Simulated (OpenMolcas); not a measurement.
# BNH3OF (SMILES NB(O)F): a chain of runs

Aim: a series of 9 runs (HF/ANO-XS-MB, CASSCF(6,6)/ANO-XS-VDZP, CASPT2[IPEA 0](6,6)/ANO-XS-VDZP, MC-PDFT[ftBLYP](6,6)/ANO-XS-VDZP, RASSCF(6,10)/ANO-XS-VDZP) of BNH3OF. 

The results are computed with OpenMolcas 26.06.

1 further run of the same task is left out (it didn't finish).

### 1 Starting point

BNH3OF has 7 atoms, charge 0, and is taken as a singlet. SMILES: `NB(O)F`. The shape is that of a PBE0-D4/def2-TZVP optimisation. This is one conformer, not always the lowest.

Bond lengths: N1–B2 1.406 Å, B2–O3 1.363 Å, B2–F4 1.337 Å, N1–H5 1.004 Å, N1–H6 1.003 Å, O3–H7 0.957 Å. Angles: N1–B2–O3 125.7°, N1–B2–F4 118.3°, O3–B2–F4 116.0°, B2–N1–H5 121.1°, B2–N1–H6 124.7°, B2–O3–H7 114.6°, H5–N1–H6 114.2°.

### 2 The energy at HF/ANO-XS-MB (DKH2) (run 1)

Input file step1.input:

```
>>> EXPORT MOLCAS_PRINT=2

&GATEWAY
  Coord
  7
  angstrom
  N       -0.531800       0.753400      -0.032100
  B        0.039300      -0.505700      -0.288800
  O        1.106300      -1.044300       0.367000
  F       -0.494800      -1.258200      -1.256300
  H       -1.320400       1.081700      -0.559700
  H       -0.210100       1.394300       0.668500
  H        1.472700      -0.489200       1.055700
  Basis=ANO-XS-MB
  Group=NoSym

&SEWARD
  Relativistic=R02E00

&SCF
  PrOrbitals=1 2

&LOCALISATION
  Occupied
  Freeze
  Pipek-Mezey

&LOCALISATION
  FileOrb=$Project.LocOrb
  Virtual
  Pipek-Mezey
```

Started as:

```bash
$ export MOLCAS_MEM=1860
$ pymolcas step1.input > step1.log
```

Output, cut to the lines that bear on the results:

```text
--- Start Module: gateway ---
[...]
--- Stop Module: gateway /rc=_RC_ALL_IS_WELL_ ---
[...]
      Basis functions           23
[...]
       Convergence after   9 Iterations
[...]
::    Total SCF energy                               -255.1874188406
[...]
      Total spin, S                                     0.0000000000
[...]
      Total electronic charge=   32.000000
      Total            charge=   -0.000000
[...]
      Dipole Moment (debye):
      Origin of the operator (angstrom)=    0.0194   -0.5334   -0.3245
                   X= -2.5709E-01               Y=  4.2933E+00               Z=  2.4487E+00           Total=  4.9492E+00
      Quadrupole Moment (debye*angstrom):
[...]
--- Start Module: localisation ---
[...]
--- Stop Module: localisation /rc=_RC_ALL_IS_WELL_ ---
--- Start Module: localisation ---
[...]
--- Stop Module: localisation /rc=_RC_ALL_IS_WELL_ ---
[...]
```

It took 3.3 s on 1 thread of Arm Neoverse N1, shared host; peak memory 0.37 GiB.

### 3 A single-point energy at CASSCF(6,6)/ANO-XS-VDZP (DKH2, RICD fitting) (run 2)

Input file step2.input:

```
* BFH3NO CASSCF
>>> EXPORT MOLCAS_PRINT=2
&gateway
coord
7
angstrom
N       -0.531800       0.753400      -0.032100
B        0.039300      -0.505700      -0.288800
O        1.106300      -1.044300       0.367000
F       -0.494800      -1.258200      -1.256300
H       -1.320400       1.081700      -0.559700
H       -0.210100       1.394300       0.668500
H        1.472700      -0.489200       1.055700
basis=ANO-XS-MB
group=NoSym
&seward
relativistic=R02E00
&rasscf
fileorb=$CurrDir/step1.LocOrb
alter=3
1 6 16
1 18 21
1 19 22
spin=1
nactel=6 0 0
inactive=13
ras2=6
orblisting=Nothing
>>> COPY $Project.RunFile RUNFIL1
>>> COPY $Project.RasOrb INPORB
&gateway
coord
7
angstrom
N       -0.531800       0.753400      -0.032100
B        0.039300      -0.505700      -0.288800
O        1.106300      -1.044300       0.367000
F       -0.494800      -1.258200      -1.256300
H       -1.320400       1.081700      -0.559700
H       -0.210100       1.394300       0.668500
H        1.472700      -0.489200       1.055700
basis=ANO-XS-VDZP
group=NoSym
ricd
&seward
relativistic=R02E00
>>> COPY $Project.RunFile RUNFIL2
&expbas
&rasscf
fileorb=$Project.ExpOrb
spin=1
nactel=6 0 0
inactive=13
ras2=6
orblisting=NoCore
orbappear=Compact
```

Started as:

```bash
$ export MOLCAS_MEM=1860
$ pymolcas step2.input > step2.log
```

Output, cut to the lines that bear on the results:

```text
--- Start Module: gateway ---
[...]
--- Stop Module: gateway /rc=_RC_ALL_IS_WELL_ ---
[...]
      Basis functions           23
[...]
      Number of active orbitals                  6
[...]
      Spin quantum number                      0.0
[...]
      Active orbitals                            6
[...]
      Number of CSFs                           175
[...]
      Number of root(s) required                 1
[...]
      Convergence after 15 iterations
[...]
      printout of CI-coefficients larger than  0.05 for root  1
      energy=    -255.231203
      conf/sym  111111     Coeff  Weight
             1  222000  -0.98840 0.97694
            13  220020   0.08463 0.00716
      Natural orbitals and occupation numbers for root  1
      sym 1:   1.986924   1.988162   1.978087   0.011029   0.021317   0.014482
      ************************************************************************************************************************
      *                                                    Final results                                                     *
[...]
::    RASSCF root number  1 Total energy:   -255.23120334
[...]
      Basis functions           71
[...]
--- Start Module: expbas ---
[...]
--- Stop Module: expbas /rc=_RC_ALL_IS_WELL_ ---
--- Start Module: rasscf ---
[...]
      Convergence after 19 iterations
[...]
      Natural orbitals and occupation numbers for root  1
      sym 1:   1.981400   1.979277   1.977661   0.020345   0.022696   0.018620
      ************************************************************************************************************************
      *                                                    Final results                                                     *
[...]
::    RASSCF root number  1 Total energy:   -255.60122800
[...]
      Total electronic charge=   32.000000
      Total            charge=   -0.000000
[...]
      Dipole Moment (debye):
      Origin of the operator (angstrom)=    0.0194   -0.5334   -0.3245
                   X=  1.3358E-01               Y=  3.1853E+00               Z=  2.1190E+00           Total=  3.8281E+00
      Quadrupole Moment (debye*angstrom):
[...]
--- Stop Module: rasscf /rc=_RC_ALL_IS_WELL_ ---
[...]
```

Wall time 11 s (1 thread of Arm Neoverse N1, shared host); peak memory 0.37 GiB.

Runs 3 to 5 aren't shown in full; the table further down has their settings and results.

### 4 Energy and gradient at CASSCF(6,6)/ANO-XS-VDZP (DKH2, RICD fitting, root 1) (run 6)

Input file step6.input:

```
&GATEWAY
  Coord
  7
  angstrom
  N       -0.531800       0.753400      -0.032100
  B        0.039300      -0.505700      -0.288800
  O        1.106300      -1.044300       0.367000
  F       -0.494800      -1.258200      -1.256300
  H       -1.320400       1.081700      -0.559700
  H       -0.210100       1.394300       0.668500
  H        1.472700      -0.489200       1.055700
  Basis=ANO-XS-VDZP
  Group=NoSym
  RICD

&SEWARD
  Relativistic=R02E00

&RASSCF
  FileOrb=$CurrDir/step2.RasOrb
  Spin=1
  Nactel=6 0 0
  Inactive=13
  Ras2=6
  OrbListing=NoCore
  OrbAppear=Compact

&ALASKA
```

Started as:

```bash
$ export MOLCAS_MEM=1860
$ pymolcas step6.input > step6.log
```

Output, cut to the lines that bear on the results:

```text
--- Start Module: gateway ---
[...]
--- Stop Module: gateway /rc=_RC_ALL_IS_WELL_ ---
[...]
      Basis functions           71
[...]
--- Start Module: rasscf ---
[...]
      Number of active orbitals                  6
[...]
      Spin quantum number                      0.0
[...]
      Active orbitals                            6
[...]
      Number of CSFs                           175
[...]
      Number of root(s) required                 1
[...]
      Convergence after  4 iterations
[...]
      printout of CI-coefficients larger than  0.05 for root  1
      energy=    -255.601228
      conf/sym  111111     Coeff  Weight
             1  222000  -0.98474 0.96971
            13  220020   0.08117 0.00659
            18  2udud0   0.05037 0.00254
            29  202200   0.06574 0.00432
            38  ud2u0d  -0.05662 0.00321
            46  022002   0.06303 0.00397
[...]
      Natural orbitals and occupation numbers for root  1
      sym 1:   1.981400   1.979277   1.977661   0.020345   0.022696   0.018620
      ************************************************************************************************************************
      *                                                    Final results                                                     *
[...]
::    RASSCF root number  1 Total energy:   -255.60122800
[...]
      Total electronic charge=   32.000000
      Total            charge=   -0.000000
[...]
      Dipole Moment (debye):
      Origin of the operator (angstrom)=    0.0194   -0.5334   -0.3245
                   X=  1.3358E-01               Y=  3.1853E+00               Z=  2.1190E+00           Total=  3.8281E+00
      Quadrupole Moment (debye*angstrom):
[...]
--- Stop Module: rasscf /rc=_RC_ALL_IS_WELL_ ---
[...]
--- Start Module: alaska ---
[...]
--- Stop Module: alaska /rc=_RC_ALL_IS_WELL_ ---
[...]
```

Wall time 6 s (1 thread of Arm Neoverse N1, shared host); peak memory 0.084 GiB.

Runs 7 to 8 aren't shown in full; the table further down has their settings and results.

(Part 1 of 2 ends here.)
